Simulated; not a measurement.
# Ag started in the widest void in zincblende GaN, 65 atoms, charge +1, part 2 of 2

unnamed code, PAW.

## Step 5: HSE06 on the same atoms

Input file in.yaml:

```yaml
crystal:
  lattice:
    - [8.996242, 0.000000, 0.000000]
    - [0.000000, 8.996242, 0.000000]
    - [0.000000, 0.000000, 8.996242]
  atoms:
    - { symbol: Ga, position: [0.000500, 0.000855, 0.000044] }
    - { symbol: Ga, position: [0.995096, 0.995428, 0.498528] }
    - { symbol: Ga, position: [0.995012, 0.499299, 0.994550] }
    - { symbol: Ga, position: [0.996919, 0.503240, 0.502472] }
    - { symbol: Ga, position: [0.498999, 0.995458, 0.994664] }
    - { symbol: Ga, position: [0.503033, 0.997114, 0.502560] }
    - { symbol: Ga, position: [0.502969, 0.503264, 0.996420] }
    - { symbol: Ga, position: [0.511519, 0.511573, 0.510987] }
    - { symbol: Ga, position: [0.249229, 0.249566, 0.997900] }
    - { symbol: Ga, position: [0.233170, 0.232765, 0.528298] }
    - { symbol: Ga, position: [0.250604, 0.755218, 0.994359] }
    - { symbol: Ga, position: [0.248112, 0.753443, 0.501869] }
    - { symbol: Ga, position: [0.754749, 0.250913, 0.994517] }
    - { symbol: Ga, position: [0.753215, 0.248387, 0.501931] }
    - { symbol: Ga, position: [0.750256, 0.750592, 0.998626] }
    - { symbol: Ga, position: [0.751823, 0.752126, 0.499068] }
    - { symbol: Ga, position: [0.249244, 0.998684, 0.248783] }
    - { symbol: Ga, position: [0.250590, 0.995244, 0.754349] }
    - { symbol: Ga, position: [0.232620, 0.529379, 0.231950] }
    - { symbol: Ga, position: [0.248128, 0.502616, 0.752658] }
    - { symbol: Ga, position: [0.754777, 0.995285, 0.250122] }
    - { symbol: Ga, position: [0.750305, 0.999392, 0.749843] }
    - { symbol: Ga, position: [0.753146, 0.502632, 0.247651] }
    - { symbol: Ga, position: [0.751809, 0.499853, 0.751338] }
    - { symbol: Ga, position: [0.998367, 0.249560, 0.248762] }
    - { symbol: Ga, position: [0.994947, 0.250918, 0.754313] }
    - { symbol: Ga, position: [0.994833, 0.755207, 0.250140] }
    - { symbol: Ga, position: [0.999098, 0.750574, 0.749776] }
    - { symbol: Ga, position: [0.528657, 0.232962, 0.232717] }
    - { symbol: Ga, position: [0.502411, 0.248381, 0.752750] }
    - { symbol: Ga, position: [0.502367, 0.753468, 0.247628] }
    - { symbol: Ga, position: [0.499535, 0.752132, 0.751357] }
    - { symbol: N, position: [0.125344, 0.125637, 0.124871] }
    - { symbol: N, position: [0.112233, 0.112544, 0.636749] }
    - { symbol: N, position: [0.111999, 0.637781, 0.111531] }
    - { symbol: N, position: [0.124650, 0.626426, 0.625660] }
    - { symbol: N, position: [0.637127, 0.112627, 0.111848] }
    - { symbol: N, position: [0.626169, 0.124912, 0.625696] }
    - { symbol: N, position: [0.626143, 0.626435, 0.124169] }
    - { symbol: N, position: [0.630418, 0.630761, 0.629958] }
    - { symbol: N, position: [0.376774, 0.377232, 0.112346] }
    - { symbol: N, position: [0.374659, 0.374815, 0.633900] }
    - { symbol: N, position: [0.374778, 0.875129, 0.122721] }
    - { symbol: N, position: [0.375028, 0.875066, 0.626655] }
    - { symbol: N, position: [0.874781, 0.375102, 0.122705] }
    - { symbol: N, position: [0.874760, 0.375369, 0.626661] }
    - { symbol: N, position: [0.875024, 0.875466, 0.122208] }
    - { symbol: N, position: [0.873608, 0.873920, 0.625516] }
    - { symbol: N, position: [0.376904, 0.113222, 0.376471] }
    - { symbol: N, position: [0.374772, 0.123498, 0.874336] }
    - { symbol: N, position: [0.374571, 0.634722, 0.374061] }
    - { symbol: N, position: [0.375035, 0.627429, 0.874276] }
    - { symbol: N, position: [0.874794, 0.123493, 0.374307] }
    - { symbol: N, position: [0.875073, 0.123045, 0.874640] }
    - { symbol: N, position: [0.874746, 0.627430, 0.374574] }
    - { symbol: N, position: [0.873558, 0.626334, 0.873090] }
    - { symbol: N, position: [0.112779, 0.377183, 0.376300] }
    - { symbol: N, position: [0.123173, 0.375104, 0.874318] }
    - { symbol: N, position: [0.123186, 0.875125, 0.374315] }
    - { symbol: N, position: [0.122655, 0.875448, 0.874572] }
    - { symbol: N, position: [0.634351, 0.374845, 0.374182] }
    - { symbol: N, position: [0.627131, 0.375367, 0.874296] }
    - { symbol: N, position: [0.627128, 0.875071, 0.374566] }
    - { symbol: N, position: [0.625971, 0.873938, 0.873158] }
    - { symbol: Ag, position: [0.362067, 0.363227, 0.361826] }
  symmetry: { detect: false }
kpoints:
  mp_grid: { grid: [1, 1, 1], shift: [0.25, 0.25, 0.25] }
hamiltonian:
  xc: hse06
total_charge: 1
scf:
  occupations: { method: fermi_dirac, width: 0.01 }
output:
  forces: true
  eigenvalues: true
  populations: true
  charged_corrections: { epsilon: 9.7 }
  eigenstates: { kpoints: [[0.25, 0.25, 0.25]], e_range: [-6.0, 6.0], localisation: true }
```

Command:

```
dft run in.yaml --threads 8 --pin off --max-ram 118750MiB --runs-dir r --events-out ev --progress --plain --backend cuda --devices 0, --max-vram 170GiB
```

The program printed:

```text
Pseudopotentials: kind: paw
Functional definition: HSE06
  parameter a = 0.25
  parameter omega = 0.11/bohr
  exchange = pbe_x - a*pbe_x_sr(omega) + a*exact_x_sr(omega)
  correlation = pbe_c
Crystal: 65 atoms, lattice volume = 728.087 Å³
Basis set: ecut = 420 eV, 14147 PW (Γ), exchange–correlation on 128×128×128 points (8 copies of the dense FFT grid, shifted against one another)
Bands: 362, of which v1, the nominal top of the filled ones, is band 297 counted from 1 (296 counted from 0)
Symmetry: 1 space group operations
k-points: 1
Non-local potential: Ga, projectors of the file, l = 0: 2, l = 1: 2, l = 2: 3, l = 3: 1
Non-local potential: N, projectors of the file, l = 0: 2, l = 1: 2, l = 2: 1
Non-local potential: Ag, projectors of the file, l = 0: 3, l = 1: 2, l = 2: 2, l = 3: 1
PAW form: soft (Blöchl's): semilocal exchange-correlation on the pseudo side does not see the compensation charge
PAW frozen core: Ga, regenerated for the run's functional, and the local potential with it (the file was generated under x = pbe(κ = 0.804, μ = 0.2195149727645171), c = pbe(β = 0.06672455060314922))
PAW frozen core: N, regenerated for the run's functional, and the local potential with it (the file was generated under x = pbe(κ = 0.804, μ = 0.2195149727645171), c = pbe(β = 0.06672455060314922))
PAW frozen core: Ag, regenerated for the run's functional, and the local potential with it (the file was generated under x = pbe(κ = 0.804, μ = 0.2195149727645171), c = pbe(β = 0.06672455060314922))
PAW one-centre angular grid: Ga, 590 points (default); XC on 64 Gauss nodes
PAW one-centre angular grid: N, 110 points (default); XC on 64 Gauss nodes
PAW one-centre angular grid: Ag, 590 points (default); XC on 96 Gauss nodes
Initial density: superposition of atomic densities (neutral atoms scaled as one to the charged cell's electrons: chi_scale 0, normalization atom), corrected by the library's trained network
Initial wavefunctions: pseudopotential atomic-orbital guess
Functional: x = pbe(κ = 0.804, μ = 0.2195149727645171), c = pbe(β = 0.06672455060314922), warm-up for x = pbe(κ = 0.804, μ = 0.2195149727645171) + 0.25 (exact − pbe) at short range (hse, ω = 0.20786987370883472 Å⁻¹), c = pbe(β = 0.06672455060314922); HSE06 as pw.x's `hse` composes it (authors' and Libxc's form: `xc: wpbeh`)
SCF iter   1: F=—  HF=-140966.087986 eV  |F-HF|=—  |Δ(HF+E_count)|=         —  Δρ=8.49e-3  dr2=2.90e-1  ethr=1.77e-3  ⟨swp⟩=8.0  Hψ=1622  notcnv=0
preconditioner: auto → none  [insulator: Δε(μ)=2.514 eV  Ē_g=16.622 eV  σ=0.010 eV  W_gap=1.00  n_scr=250 (ndim 8)  ℏωp=33.3 eV  f_vac=0.000  D(μ)=0.00/eV (n_scr^D=0)]
iter 2 solved again at ethr=1.05e-6 eV; its pass at ethr=4.88e-5 eV (dr2=6.26e-3 eV) is discarded
SCF iter   2: F=—  HF=-140965.981875 eV  |F-HF|=—  |Δ(HF+E_count)|=   1.06e-1  Δρ=1.44e-3  dr2=6.35e-3  ethr=1.05e-6  ⟨swp⟩=6.0  Hψ=2070  notcnv=0  defer=34
SCF iter   3: F=—  HF=-140965.974412 eV  |F-HF|=—  |Δ(HF+E_count)|=   7.46e-3  Δρ=9.09e-4  dr2=2.79e-3  ethr=1.05e-6  ⟨swp⟩=6.0  Hψ=1074  notcnv=0  defer=2
SCF iter   4: F=-140965.975428 eV  HF=-140965.975126 eV  |F-HF|=3.02e-4  |Δ(HF+E_count)|=   7.14e-4  Δρ=2.90e-4  dr2=2.78e-4  ethr=4.70e-7  ⟨swp⟩=5.0  Hψ=928  notcnv=0  defer=2
SCF 1 stopped early in 4 iterations: F = -140965.975428 eV  dr2 = 2.78e-4
Initial density: handed on by an earlier stage of this run
Initial wavefunctions: those handed on with the density
Functional: x = pbe(κ = 0.804, μ = 0.2195149727645171) + 0.25 (exact − pbe) at short range (hse, ω = 0.20786987370883472 Å⁻¹), c = pbe(β = 0.06672455060314922); HSE06 as pw.x's `hse` composes it (authors' and Libxc's form: `xc: wpbeh`)
Exchange kernel: α = 0.2500, screened, ω = 0.2079 Å⁻¹, Wigner–Seitz truncation, v(0) = 849.7016 eV·Å³, q-mesh 1×1×1, nearest image of the exchange supercell L = 9.00 Å, pair-density grid 45×45×45, without the augmentation charges, whose exchange is taken in its separable form (sized by the pseudopotential files, 64×64×64 at the most)
Frozen-core exchange: fock
SCF iter   1: F=—  HF=-140985.343230 eV  |F-HF|=—  |Δ(HF+E_count)|=         —  Δρ=1.80e-2  dr2=9.70e-1  ethr=4.68e-7  ⟨swp⟩=13.0  Hψ=2011  notcnv=0
preconditioner: auto → none  [insulator: Δε(μ)=3.754 eV  Ē_g=19.575 eV  σ=0.010 eV  W_gap=1.00  n_scr=250 (ndim 8)  ℏωp=33.3 eV  f_vac=0.001  D(μ)=0.00/eV (n_scr^D=0)]
SCF iter   2: F=—  HF=-140984.864479 eV  |F-HF|=—  |Δ(HF+E_count)|=   4.79e-1  Δρ=4.34e-3  dr2=1.00e-1  ethr=4.68e-7  ⟨swp⟩=5.0  Hψ=1642  notcnv=0
SCF iter   3: F=—  HF=-140985.119190 eV  |F-HF|=—  |Δ(HF+E_count)|=   2.55e-1  Δρ=4.37e-3  dr2=5.41e-2  ethr=4.68e-7  ⟨swp⟩=7.0  Hψ=1515  notcnv=0
SCF iter   4: F=—  HF=-140985.108792 eV  |F-HF|=—  |Δ(HF+E_count)|=   1.04e-2  Δρ=1.50e-3  dr2=8.82e-3  ethr=4.68e-7  ⟨swp⟩=4.0  Hψ=1298  notcnv=0
SCF iter   5: F=—  HF=-140985.108945 eV  |F-HF|=—  |Δ(HF+E_count)|=   1.54e-4  Δρ=5.59e-4  dr2=3.73e-3  ethr=4.68e-7  ⟨swp⟩=4.0  Hψ=1021  notcnv=0
SCF iter   6: F=—  HF=-140985.113150 eV  |F-HF|=—  |Δ(HF+E_count)|=   4.20e-3  Δρ=3.29e-4  dr2=4.45e-4  ethr=4.68e-7  ⟨swp⟩=6.0  Hψ=1147  notcnv=0
SCF iter   7: F=-140985.112921 eV  HF=-140985.112941 eV  |F-HF|=2.08e-5  |Δ(HF+E_count)|=   2.09e-4  Δρ=4.98e-5  dr2=5.85e-5  ethr=6.91e-8  ⟨swp⟩=3.0  Hψ=943  notcnv=0
SCF 2 stopped early in 7 iterations: F = -140985.112921 eV  dr2 = 5.85e-5
  Residual-converged pass: ⟨swp⟩=4.0  Hψ=982  notcnv=0  max |occ|·‖R‖ = 5.2e-6 eV (tolerance 6.7e-6 eV)  dr2=5.86e-5  dr2_onsite=2.13e-6  max |Δocc| = 0.0e0
hybrid outer 1: dexx = +2.926e-1 eV, tail = 7.24e-4 eV
SCF iter   1: F=—  HF=-140985.105732 eV  |F-HF|=—  |Δ(HF+E_count)|=         —  Δρ=1.25e-4  dr2=1.46e-4  ethr=6.10e-7  ⟨swp⟩=9.0  Hψ=987  notcnv=0
preconditioner: auto → none  [insulator: Δε(μ)=3.743 eV  Ē_g=19.393 eV  σ=0.010 eV  W_gap=1.00  n_scr=250 (ndim 8)  ℏωp=33.3 eV  f_vac=0.002  D(μ)=0.00/eV (n_scr^D=0)]
SCF iter   2: F=—  HF=-140985.105703 eV  |F-HF|=—  |Δ(HF+E_count)|=   2.91e-5  Δρ=2.60e-5  dr2=7.49e-6  ethr=2.31e-8  ⟨swp⟩=3.0  Hψ=904  notcnv=0
SCF iter   3: F=—  HF=-140985.105723 eV  |F-HF|=—  |Δ(HF+E_count)|=   2.04e-5  Δρ=2.50e-5  dr2=4.69e-6  ethr=7.34e-10  ⟨swp⟩=6.0  Hψ=1145  notcnv=0
SCF iter   4: F=—  HF=-140985.105722 eV  |F-HF|=—  |Δ(HF+E_count)|=   1.08e-6  Δρ=5.86e-6  dr2=2.59e-7  ethr=7.34e-10  ⟨swp⟩=3.0  Hψ=768  notcnv=0
SCF iter   5: F=—  HF=-140985.105722 eV  |F-HF|=—  |Δ(HF+E_count)|=   3.06e-7  Δρ=4.24e-6  dr2=1.68e-7  ethr=3.73e-11  ⟨swp⟩=9.0  Hψ=1031  notcnv=0  defer=3
SCF iter   6: F=-140985.105722 eV  HF=-140985.105722 eV  |F-HF|=5.12e-9  |Δ(HF+E_count)|=   3.69e-8  Δρ=1.03e-6  dr2=9.68e-9  ethr=2.73e-11  ⟨swp⟩=6.0  Hψ=751  notcnv=0  defer=2
SCF 3 converged in 6 iterations: F = -140985.105722 eV  dr2 = 9.68e-9
  Residual-converged pass: ⟨swp⟩=3.0  Hψ=952  notcnv=0  max |occ|·‖R‖ = 1.1e-6 eV (tolerance 2.5e-6 eV)  dr2=1.05e-8  dr2_onsite=9.85e-10  max |Δocc| = 0.0e0
[... from here the SCF cycle lines were not kept, up to the last twenty ...]
hybrid outer 2: dexx = +1.961e-5 eV, tail = 3.14e-7 eV, Δε = 7.65e-3 eV (about 1.83e-4 eV left of the loop's levels), ΔF = 8.10e-3 eV/Å (tail 8.93e-4)
NSCF: frozen V_eff on 1 k-points
hybrid SCF converged: 2 outer / 13 inner (+4 warm-up), last move |dexx| = 1.96e-5 eV, tail = 3.14e-7 eV
Stability not checked: this state was not tested for a lower state beside it, because the functional holds exact exchange (a hybrid, or Hartree-Fock), whose exchange loop this test does not read (fock_operator; see scf.lower_state_search)
Free energy (F): -140985.105718 eV
Harris-Foulkes:  -140985.105718 eV  (|F-HF|=5.12e-9)
Internal energy: -140985.105718 eV  (E = F + TS)
E sigma→0 (E₀):  -140985.105718 eV
Fermi energy:    11.489986 eV
--- Per-component energies (eV) ---
  E_band       = -1602.851964
  E_kinetic    = 8439.449947
  E_local      = -65014.863076  (includes V_loc(G=0)·N_el)
  E_nonlocal   = 15274.636118
  E_hartree    = 30104.452404
  E_xc         = -3463.255951
  E_vxc        = -3616.760440  (∫ρ·V_xc dr)
  E_exx        = -2064.232941  (= α·E_x^exact, valence–valence)
  E_paw        = -70602.547592  (= ΣΔE_a)
  E_vpaw       = -12765.732638  (= ΣTr[D̂ρ^β])
  E_aug_tail   = 0.002234  (compensation charges beyond the density's cutoff)
  E_ewald      = -53661.051171
  E_core_change = 2.304335  (= ΣΔE_core)
  E_smearing   = -0.000000  (= −TS)
  E_closure    = -0.000024  (closes the sum)
  E_deformation_potential = 18.596171  (in the stress; not in F)
  Σ components = -140985.105718   (vs F -140985.105718, Δ=2.91e-11)
--- Forces (eV/Å), atoms counted from 1 ---
  atom   1  Ga    -0.01745097    -0.01746634    -0.01756510
  atom   2  Ga    -0.00548258    -0.00580860     0.04633422
  atom   3  Ga    -0.00551153     0.04747441    -0.00556295
  atom   4  Ga    -0.01163497    -0.00900563    -0.00921548
  atom   5  Ga     0.04601446    -0.00582115    -0.00566541
  atom   6  Ga    -0.00945889    -0.01012336    -0.00933349
  atom   7  Ga    -0.00938289    -0.00912006    -0.01130359
  atom   8  Ga     0.04130340     0.04567028     0.04218974
  atom   9  Ga     0.00016811     0.00068488    -0.01020407
  atom  10  Ga     0.00889319     0.01747546    -0.03868649
  atom  11  Ga    -0.04896792     0.00612133    -0.01142739
  atom  12  Ga    -0.00062926     0.01190625     0.01102977
  atom  13  Ga     0.00669362    -0.04691191    -0.01150168
  atom  14  Ga     0.01074896     0.00026812     0.01043993
  atom  15  Ga     0.01486889     0.01493658    -0.01674503
  atom  16  Ga     0.00408431     0.00385019     0.04658260
  atom  17  Ga     0.00026293    -0.01007102     0.00025355
  atom  18  Ga    -0.04815697    -0.01161902     0.00648971
  atom  19  Ga     0.01410768    -0.03879987     0.01642186
  atom  20  Ga    -0.00043285     0.01088747     0.01153898
  atom  21  Ga     0.00648302    -0.01161174    -0.04773631
  atom  22  Ga     0.01460910    -0.01641480     0.01469009
  atom  23  Ga     0.01137639     0.01056389    -0.00010084
  atom  24  Ga     0.00396612     0.04674360     0.00407736
  atom  25  Ga    -0.01034666     0.00073870     0.00038140
  atom  26  Ga    -0.01150695    -0.04725372     0.00661417
  atom  27  Ga    -0.01150664     0.00621719    -0.04864681
  atom  28  Ga    -0.01672821     0.01504204     0.01500095
  atom  29  Ga    -0.03854291     0.01540209     0.00892670
  atom  30  Ga     0.01054317     0.00024247     0.01077682
  atom  31  Ga     0.01088062     0.01169454    -0.00032039
  atom  32  Ga     0.04647807     0.00387078     0.00411138
  atom  33  N      0.01282001     0.01271782     0.01274127
  atom  34  N      0.10218958     0.09944903    -0.07093594
  atom  35  N      0.10282818    -0.07248057     0.10191334
  atom  36  N      0.01075124    -0.00606179    -0.00626752
  atom  37  N     -0.07056987     0.09950088     0.10160457
  atom  38  N     -0.00601254     0.01036976    -0.00588824
  atom  39  N     -0.00625097    -0.00581906     0.01062511
  atom  40  N     -0.04454276    -0.04604458    -0.04494365
  atom  41  N      0.00643530     0.00673384     0.06878743
  atom  42  N     -0.03114329    -0.03146049    -0.10372680
  atom  43  N     -0.00037585    -0.00268368    -0.00628731
  atom  44  N     -0.00534567     0.00396054    -0.00178878
  atom  45  N     -0.00321159    -0.00070499    -0.00604716
  atom  46  N      0.00375108    -0.00589084    -0.00204504
  atom  47  N     -0.00107316    -0.00149508     0.04351454
  atom  48  N     -0.00032172    -0.00042158    -0.03212495
  atom  49  N      0.00582883     0.07127428     0.00592382
  atom  50  N     -0.00024958    -0.00634509    -0.00283219
  atom  51  N     -0.03178588    -0.10292477    -0.03200565
  atom  52  N     -0.00553297    -0.00154766     0.00375033
  atom  53  N     -0.00291367    -0.00614807    -0.00022924
  atom  54  N     -0.00115863     0.04282771    -0.00133698
  atom  55  N      0.00365731    -0.00165089    -0.00566954
  atom  56  N     -0.00030421    -0.03236465    -0.00030170
  atom  57  N      0.06769648     0.00695903     0.00667587
  atom  58  N     -0.00600516    -0.00072799    -0.00309054
  atom  59  N     -0.00627351    -0.00280355    -0.00043362
  atom  60  N      0.04368290    -0.00129098    -0.00116379
  atom  61  N     -0.10396469    -0.03094750    -0.03090189
  atom  62  N     -0.00198384    -0.00583905     0.00374450
  atom  63  N     -0.00194561     0.00394102    -0.00552265
  atom  64  N     -0.03208836    -0.00042517    -0.00034247
  atom  65  Ag    -0.00221196    -0.02129275    -0.00708097
  max |Σ_I F_I| component: 1.58e-4 eV/Å
--- Charged-cell corrections in eV (Makov–Payne, q = +1.000 e, ε = 9.700) ---
  F (periodic)     = -140985.105718  (uncorrected; the corrections below are reported, never added to it)
  E_corr1          = +0.234096  (monopole, q²α_M/2εL)
  F Makov-Payne    = -140984.871622  (F + E_corr1; no measured alignment; for a localised charge, not one spread in a band: unchecked)
--- Band table (eV) ---
  k-point 0: bands = [... 285 lower levels ..., "8.4384", "8.4417", "8.4568", "8.5049", "8.5050", "8.6548", "8.6562", "8.7855", "9.1519", "9.1546", "9.6127", "9.6160", "13.3586", "14.4312", "14.4355", "14.5790", "14.7016", "14.9090", "14.9134", "15.1845", "15.4180", "15.4188", "15.4895", "15.7857", ... 53 higher levels ...]
--- Löwdin populations: 65 sites ---
  site symbol       q [e]
     0     Ga     12.1630
     1     Ga     12.1667
     2     Ga     12.1666
     3     Ga     12.1836
     4     Ga     12.1667
     5     Ga     12.1835
     6     Ga     12.1836
     7     Ga     12.2647
     8     Ga     12.1829
     9     Ga     12.2801
    10     Ga     12.1711
    11     Ga     12.1797
    12     Ga     12.1710
    13     Ga     12.1796
    14     Ga     12.1657
    15     Ga     12.1713
    16     Ga     12.1827
    17     Ga     12.1712
    18     Ga     12.2804
    19     Ga     12.1795
    20     Ga     12.1712
    21     Ga     12.1658
    22     Ga     12.1795
    23     Ga     12.1713
    24     Ga     12.1830
    25     Ga     12.1709
    26     Ga     12.1710
    27     Ga     12.1657
    28     Ga     12.2799
    29     Ga     12.1797
    30     Ga     12.1797
    31     Ga     12.1713
    32      N      5.7683
    33      N      5.7608
    34      N      5.7607
    35      N      5.7687
    36      N      5.7608
    37      N      5.7687
    38      N      5.7687
    39      N      5.7623
    40      N      5.7896
    41      N      5.7688
    42      N      5.7692
    43      N      5.7697
    44      N      5.7692
    45      N      5.7697
    46      N      5.7708
    47      N      5.7701
    48      N      5.7887
    49      N      5.7692
    50      N      5.7691
    51      N      5.7697
    52      N      5.7692
    53      N      5.7708
    54      N      5.7697
    55      N      5.7701
    56      N      5.7899
    57      N      5.7692
    58      N      5.7692
    59      N      5.7709
    60      N      5.7686
    61      N      5.7697
    62      N      5.7697
    63      N      5.7701
    64     Ag     18.0252
  spilling = 0.002260 (of n_electrons = 594.000000)
```

It took 15 s on 1 × NVIDIA GB200 with 8 threads of Arm Neoverse-V2, shared host; peak host memory 3.2 GiB.

Spacing of the frontier levels at the single k point (¼, ¼, ¼): 3.74 eV (9.616 to 13.359 eV).

The states next to the gap (eigenstates.tsv), from the top filled level:

| level (eV) | spin | filling | atoms sharing it | main element | its share | largest atom |
| --- | --- | --- | --- | --- | --- | --- |
| -0.46 | both | 2.00 | 39.1 | N | 0.84 | – |
| -0.46 | both | 2.00 | 39.0 | N | 0.84 | – |
| 0.00 | both | 2.00 | 11.4 | N | 0.69 | Ag65 (0.19) |
| 0.00 | both | 2.00 | 11.4 | N | 0.69 | Ag65 (0.19) |
| 3.74 | both | 0.00 | 54.4 | N | 0.56 | – |

## Step 6: Summary of results

The summary covers parts 1 to 2.

| level | time | top filled to lowest empty (eV) |
| --- | --- | --- |
| PBEsol, relaxation | 5.8 s (GPU) | 2.40 |
| HSE06 | 14 s (GPU) | 3.73 |
| HSE06, at the band's top | 15 s (GPU) | 3.74 |

| quantity | value |
| --- | --- |
| relaxation | 6 recorded steps, 8.72 eV gained |
| largest shift | 0.33 Å (Ga8) |
| barrier forwards, backwards | 0.01, 0.89 eV |
| jump | Ag by 2.02 Å |
| band iterations | 5 |
| top less start by HSE06 | 0.02 eV |

**In words.** Relaxation gains 8.72 eV, with shifts up to 0.33 Å (Ga8). The PBEsol barrier is 0.01 eV forwards and 0.89 eV back, about 0 times kT at 300 K, without charge corrections. The cell's size and k points aren't converged for it. The top is a first-order saddle. On the same two geometries HSE06 gives 0.02 eV. At the same k points, PBEsol gives a spacing 1.32 eV smaller than the 3.73 eV of HSE06. In a defect cell this spacing can involve defect levels, so it need not be the gap.
